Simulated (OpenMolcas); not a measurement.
# CH3Te (SMILES C[Te]): U-mPW1PW91/ANO-R0 (BSS, RICD fitting)

What is the electrostatic solvation energy at fixed shape (PCM, water) of CH3Te at U-mPW1PW91/ANO-R0 (BSS, RICD fitting)? 

The results are computed with OpenMolcas 26.06.

## Step 1: The structure to begin with

The species is CH3Te (5 atoms), typed as a doublet with charge 0. As SMILES, `C[Te]`. Geometry: relaxed at PBE0-D4/def2-TZVP.

Bond lengths: C1–Te2 2.136 Å, C1–H3 1.087 Å, C1–H4 1.087 Å, C1–H5 1.091 Å. Angles: Te2–C1–H3 110.1°, Te2–C1–H4 110.1°, Te2–C1–H5 106.5°, H3–C1–H4 111.4°, H3–C1–H5 109.3°, H4–C1–H5 109.3°.

## Step 2: Energy and gradient at U-mPW1PW91/ANO-R0 (BSS, RICD fitting)

calc.input reads:

```
&GATEWAY
Coord
5
angstrom
C       -0.203900      -0.046100      -0.001400
Te       1.912000       0.238200       0.073400
H       -0.456800      -1.054800       0.316200
H       -0.702500       0.699400       0.613500
H       -0.498800       0.089500      -1.043200
Basis
ANO-R0
Group
NoSym
RICD
RBSS
&SEWARD
Expert
&SCF
UHF
Spin
2
KSDFT
HYB_GGA_XC_MPW1PW
PrOrbitals
1 1
&ALASKA
```

Started as:

```console
$ export MOLCAS_MEM=1860
$ pymolcas calc.input > calc.log
```

The log of the run, shortened:

```text
--- Start Module: gateway ---
[...]
 ###    WARNING:  EXPERT option is ON!                                       ###
[... 48 lines left out ...]
      Nuclear repulsion energy =  117.58027244
[...]
       Convergence after   9 Iterations
[...]
      Dipole Moment (debye):
[... 16 lines left out ...]
                                              &ALASKA
[...]
 *              Molecular gradients               *
 **************************************************
  Irreducible representation: a
 ------------------------------------------------------------------------------------------
                              X                       Y                       Z
 ------------------------------------------------------------------------------------------
  C1               -7.51407513326896E-02   -9.85976176129721E-03   -4.24023774989157E-03
  TE2              -1.87892760071158E-02   -2.39630319993989E-03   -1.38684832735869E-03
  H3                2.59721166726463E-02    5.72396492057270E-02   -1.68528366285964E-02
  H4                3.95033875195765E-02   -3.95210386682070E-02   -3.32313285945920E-02
  H5                2.84545231476145E-02   -5.46254557627843E-03    5.57112513004399E-02
 ------------------------------------------------------------------------------------------
--- Stop Module: alaska /rc=_RC_ALL_IS_WELL_ ---
[...]
```

Run time: 10 s. Hardware: 1 thread of AMD EPYC 9R45 (Zen 5), shared host; peak memory 0.26 GiB.

## Step 3: Energy and forces at U-mPW1PW91/ANO-R0 (BSS, RICD fitting, PCM water)

calc.input reads:

```
* CH3Te Kohn-Sham DFT
>>> EXPORT MOLCAS_PRINT=2

&GATEWAY
 COORD
 5
 angstrom
 C       -0.203900      -0.046100      -0.001400
 Te       1.912000       0.238200       0.073400
 H       -0.456800      -1.054800       0.316200
 H       -0.702500       0.699400       0.613500
 H       -0.498800       0.089500      -1.043200
 BASIS
 ANO-R0
 GROUP
 NoSym
 RICD
 RBSS
 RF-INPUT
 PCM-Model
 Solvent=water
 End of RF-Input

&SEWARD
 EXPERT

&SCF
 UHF
 SPIN
 2
 KSDFT
 HYB_GGA_XC_MPW1PW
 PRORBITALS
 1 1

&ALASKA
```

Started as:

```console
$ export MOLCAS_MEM=1860
$ pymolcas calc.input > calc.log
```

The log of the run, shortened:

```text
--- Start Module: gateway ---
[...]
 ###    WARNING:  EXPERT option is ON!                                       ###
[... 49 lines left out ...]
      Nuclear repulsion energy =  117.58027244
[...]
       Convergence after   9 Iterations
[...]
      Dipole Moment (debye):
[... 16 lines left out ...]
                                              &ALASKA
[...]
 *              Molecular gradients               *
 **************************************************
  Irreducible representation: a
 ------------------------------------------------------------------------------------------
                              X                       Y                       Z
 ------------------------------------------------------------------------------------------
  C1               -7.46470222213240E-02   -9.83364227326788E-03   -3.99861178107458E-03
  TE2              -1.81125938088300E-02   -2.31614338711283E-03   -1.29778822009952E-03
  H3                2.56547225873220E-02    5.79647155728439E-02   -1.74374258815201E-02
  H4                3.93671235160145E-02   -4.00732876699952E-02   -3.40376900111709E-02
  H5                2.79959520817423E-02   -5.72456644216435E-03    5.68883103313675E-02
 ------------------------------------------------------------------------------------------
--- Stop Module: alaska /rc=_RC_ALL_IS_WELL_ ---
[...]
```

Run time: 13 s. Hardware: 1 thread of AMD EPYC 9R45 (Zen 5), shared host; peak memory 0.26 GiB.

## Step 4: Summary of results

At U-mPW1PW91/ANO-R0 (BSS, RICD fitting):

```
                                        quantity           value
                         gas phase: total energy  -6833.54235 Eh
                        gas phase: dipole moment          0.09 D
   gas phase: HOMO energy (highest over α and β)        -5.75 eV
    gas phase: LUMO energy (lowest over α and β)        -3.67 eV
                                 gas phase: ⟨S²⟩           0.751
             gas phase: largest force on an atom      3.903 eV/Å
                        PCM, water: total energy  -6833.54430 Eh
                       PCM, water: dipole moment          0.22 D
  PCM, water: HOMO energy (highest over α and β)        -5.69 eV
   PCM, water: LUMO energy (lowest over α and β)        -3.51 eV
                                PCM, water: ⟨S²⟩           0.751
            PCM, water: largest force on an atom      3.877 eV/Å
energy change from gas to solvent at fixed shape       -0.053 eV
```

**Reading.** The solvent model (PCM, water) lowers the energy by 0.05 eV (−1.2 kcal/mol) at the same shape. It holds the electrostatic part alone, without cavity or dispersion terms. The largest force (PCM, water) is 3.88 eV/Å: the shape isn't a stationary point for this species at this level. The largest force (gas phase) is 3.90 eV/Å: the shape isn't a stationary point for this species at this level. Mulliken charges (gas phase) run from -1.05 on C1 to +0.29 on H3; they depend strongly on the basis.
